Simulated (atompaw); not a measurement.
# Copper: generating and testing a PAW (atompaw) potential

Do these settings give a usable potential? It is generated, then checked for scattering, ghosts and hardness.

The numbers are computed with atompaw 4.2.0.5 (LDA (PW92), scalar-relativistic, spin-unpolarised reference atom).

## Step 1: Settings

Typed settings, in words:

```
element                 : copper (Cu, Z = 29)
type                    : PAW
frozen core             : [Ar]
valence charge          : 11
reference configuration : 3d10 4s1 4p0
partial waves           : 4s (bound): rc 3.00 bohr; 4s channel at 3.45 Ry: rc 3.00 bohr; 4p (bound, empty): rc 3.00 bohr; 4p channel at 2.25 Ry: rc 3.00 bohr; 3d (bound): rc 1.20 bohr; 3d channel at 0.7 Ry: rc 1.20 bohr
local potential         : bessel scheme, radius 2.05 bohr
core correction         : smooth core density matched at 2.70 bohr
augmentation charge     : sinc compensation charge, radius 2.70 bohr; PAW radius 3.00 bohr; waves and projectors: custom polynom vanderbiltortho
```

## Step 2: Generating the potential

Cu.input

```
Cu 29
LDA-PW scalarrelativistic loggrid 1500 logderivrange -2 5 176
4 4 3 0 0 0
4 0 1
4 1 0
0 0 0
c
c
c
v
c
c
v
v
2
3.00 2.70 2.05 2.70
y
3.45
n
y
2.25
n
y
0.7
n
custom polynom vanderbiltortho sinc
bessel
3.00
3.00
3.00
3.00
1.20
1.20
PWSCFOUT
UPFDX 0.0125d0 UPFXMIN -7.d0 UPFZMESH 29.d0
END
```

Launch:

```sh
$ atompaw < Cu.input > Cu.log
```

What the program wrote to the file Cu (summary file):

```text
 Completed calculations for Cu (AE)

 Exchange-correlation type: LDA, Perdew-Wang correlation

 Radial integration grid is logarithmic 
 r0 =   2.8831811E-04 h =   8.3612251E-03   n =      1500 rmax =   8.0000000E+01

 Scalar relativistic calculation

 AEatom converged in  37 iterations
   nz     =  29.00
   delta  =       5.538556858399E-17

 All Electron Orbital energies:         
  n  l      occupancy      energy
  1  0      2.0000000E+00 -6.4923992E+02
  2  0      2.0000000E+00 -7.7937446E+01
  3  0      2.0000000E+00 -8.3899106E+00
  4  0      1.0000000E+00 -3.5708831E-01
  2  1      6.0000000E+00 -6.7356052E+01
  3  1      6.0000000E+00 -5.2942764E+00
  4  1      0.0000000E+00 -5.7479403E-02
  3  2      1.0000000E+01 -3.9134668E-01

 Total energy
   Total                    :    -3304.52699364493401

 ---
 Completed calculations for Cu (SC)

 Exchange-correlation type: LDA, Perdew-Wang correlation

 Radial integration grid is logarithmic 
 r0 =   2.8831811E-04 h =   8.3612251E-03   n =      1500 rmax =   8.0000000E+01

 Scalar relativistic calculation

 SCatom converged in   2 iterations
   nz     =  29.00
   delta  =       5.791995841231E-17

 Valence Electron Orbital energies:         
  n  l      occupancy      energy
   4  0      1.0000000E+00 -3.5708831E-01
   4  1      0.0000000E+00 -5.7479403E-02
   3  2      1.0000000E+01 -3.9134668E-01

 Total energy
   Total                    :    -3304.52699364420323
   Valence                  :     -207.76615309624427

 PAW parameters: 
       lmax =            2
         rc =    3.0172157082819684     
        irc =         1108
   rc_shape =    2.7064222424526152     
    rc_vloc =    2.0537620943916881     
    rc_core =    2.7064222424526152     
   Vloc: truncated form - Vps(r)=A.sin(qr)/r for r<rc
   Projector type: polynomial pseudization + Vanderbilt ortho.
   Sinc^2 compensation charge shape zeroed at   2.7064E+00

 Number of basis functions     6
 No.   n  nodes  l      Energy         Cp coeff         Occ
  1    4    3    0   -0.3570883E+00  0.1986868E+02  0.1000000E+01
  2  999    4    0    0.3450000E+01  0.6877459E+00  0.0000000E+00
  3    4    2    1   -0.5747940E-01  0.2085393E+03  0.0000000E+00
  4  999    3    1    0.2250000E+01  0.3563246E+01  0.0000000E+00
  5    3    0    2   -0.3913467E+00 -0.7055133E+01  0.1000000E+02
  6  999    1    2    0.7000000E+00 -0.2586908E+02  0.0000000E+00

 Eigenvalues of overlap operator (in the basis of projectors):
    1        4.04581193E-02
    2        2.96663718E-01
    3        2.17936222E+00
    4        5.24744175E+00
    5        4.78499749E+01
    6        1.75415534E+02

 Orbital leakage outside PAW augmentation regions
   orb  is_core?  %out_of_sphere
   1 0    T           0.00
   2 0    T          -0.00
   3 0    T           0.00
   4 0    F          39.00
   2 1    T          -0.00
   3 1    T           0.00
   4 1    F          77.88
   3 2    F           2.07

 Summary of PAW energies
   Total valence energy     :   -207.76615367313292
   Smooth energy            :     46.78932767302850
   One center               :   -254.55548134616143
   Smooth kinetic           :     57.64182744919815
   Vloc energy              :     -3.40229859072759
   Smooth exch-corr         :     -7.93437163260215
   One-center xc            :   -121.86901731439490
```

Run time: 13 s. Hardware: 1 thread of Intel Xeon Platinum 8259CL at 2.50GHz, shared host.

All-electron and pseudo partial waves u(r) = r·R(r), from the program's wave files:

```
r (bohr)    4s AE   4s PS
   0.115   0.1196  0.0542
   0.231   0.0884  0.1085
   0.346  -0.1133  0.1614
   0.462  -0.2386  0.2135
   0.577  -0.2506  0.2635
   0.692  -0.1859  0.3114
   0.808  -0.0817  0.3573
   0.923   0.0338  0.4000
   1.038   0.1466  0.4397
   1.154   0.2501  0.4764
   1.269   0.3392  0.5091
   1.385   0.4147  0.5384
   1.500   0.4758  0.5635
   1.615   0.5243  0.5846
   1.731   0.5620  0.6017
   1.846   0.5894  0.6147
   1.962   0.6085  0.6238
   2.077   0.6202  0.6289
   2.192   0.6257  0.6303
   2.308   0.6260  0.6282
   2.423   0.6219  0.6228
   2.538   0.6143  0.6146
   2.654   0.6036  0.6036
   2.769   0.5906  0.5906
   2.885   0.5755  0.5755
   3.000   0.5591  0.5591
```

## Step 3: Scattering by logarithmic derivatives

Taken from the files of the generation run. The phase is arctan(r·u′/u) with u = r·R, unwrapped, with energies in Ry. A pole is an energy at which the radial function vanishes at the test radius. The pseudo phase is shifted by a multiple of π to meet the all-electron one at the reference energy. Levels narrower than the energy grid can be missing from the poles. The last column is the largest difference on the grid between −1 and +1 Ry.

```tsv
channel	radius (bohr)	reference (Ry)	poles AE	poles PS	window around the reference with phases within 0.05 rad (Ry)	largest difference near zero (rad)
s	3.02	-0.36	0.49	0.49	the whole range	0.001
p	3.02	-0.06	1.34	1.34	below 3.7	0.000
d	3.02	-0.39	-0.34, 2.92	-0.34, 2.93	below 4.8	0.000
```

Phases (rad) along the scan:

```
E (Ry)    s AE    s PS    d AE    d PS
 -2.00   1.288   1.287   1.350   1.350
 -1.52   1.216   1.215   1.321   1.321
 -1.04   1.043   1.042   1.273   1.273
 -0.56   0.197   0.197   1.089   1.089
 -0.08  -1.261  -1.261  -1.872  -1.872
  0.40  -1.543  -1.544  -2.075  -2.075
  0.88  -1.661  -1.663  -2.575  -2.575
  1.36  -1.757  -1.759  -3.867  -3.867
  1.84  -1.885  -1.887  -4.420  -4.420
  2.32  -2.163  -2.169  -4.600  -4.599
  2.80  -3.158  -3.166  -4.694  -4.692
  3.28  -4.173  -4.173  -4.762  -4.760
  3.76  -4.451  -4.451  -4.829  -4.824
  4.24  -4.563  -4.564  -4.918  -4.905
  4.72  -4.626  -4.629  -5.094  -5.052
```

## Step 4: Cutoff and ghost test in a Bessel basis

This step uses the generator's waves and projectors in a separate script. Basis: spherical Bessel functions vanishing at 20 bohr, q² up to the cutoff; potential fixed at the reference.

All-electron valence levels (Ry): 4s -0.3571, 4p -0.0575, 3d -0.3913. The lowest levels of each channel (Ry) by cutoff; the last column sums, over occupied levels, occupation times the distance from the level at 400 Ry. A positive value at high cutoff is not a bound level.

```
cutoff (Ry)     s #1     p #1     d #1    f #1  Σ f·Δε (mRy)
          8  -0.3571  -0.0574   0.0655  0.1135        4568.6
         21  -0.3571  -0.0574   0.0649  0.1135        4562.3
         45  -0.3571  -0.0574  -0.3095  0.1135         819.0
         70  -0.3571  -0.0574  -0.3882  0.1135          31.7
        110  -0.3571  -0.0574  -0.3907  0.1135           6.5
        120  -0.3571  -0.0574  -0.3911  0.1135           3.0
        180  -0.3571  -0.0574  -0.3913  0.1135           0.6
        230  -0.3571  -0.0574  -0.3913  0.1135           0.3
        400  -0.3571  -0.0574  -0.3913  0.1135           0.0
```

The sum stays within 10 mRy from 110 Ry and within 1 mRy from 180 Ry. The sum leaves out empty levels, which can need more. Ghost test: no level below the all-electron spectrum of its channel (s, p, d, f tested).

## Step 5: Results

```
                                                quantity                     value
               cutoffs for 10 and 1 mRy, occupied levels         110 Ry and 180 Ry
                                            bound ghosts                none found
largest phase difference near zero energy, channels read                 0.001 rad
         lowest eigenvalue of the overlap (Bessel basis)                 0.135 (s)
        share of valence orbitals outside the PAW sphere  4s 39 %, 4p 78 %, 3d 2 %
                                                UPF file                   written
```

It counts as hard, with 110 Ry needed at the looser tolerance. The slowest occupied level is 3d: taken alone it needs 110 Ry to come within 1 mRy, against 6 Ry or less for 4s. No bound ghost shows below the valence levels. Near zero energy the phases of the channels with partial waves agree within 0.001 rad.
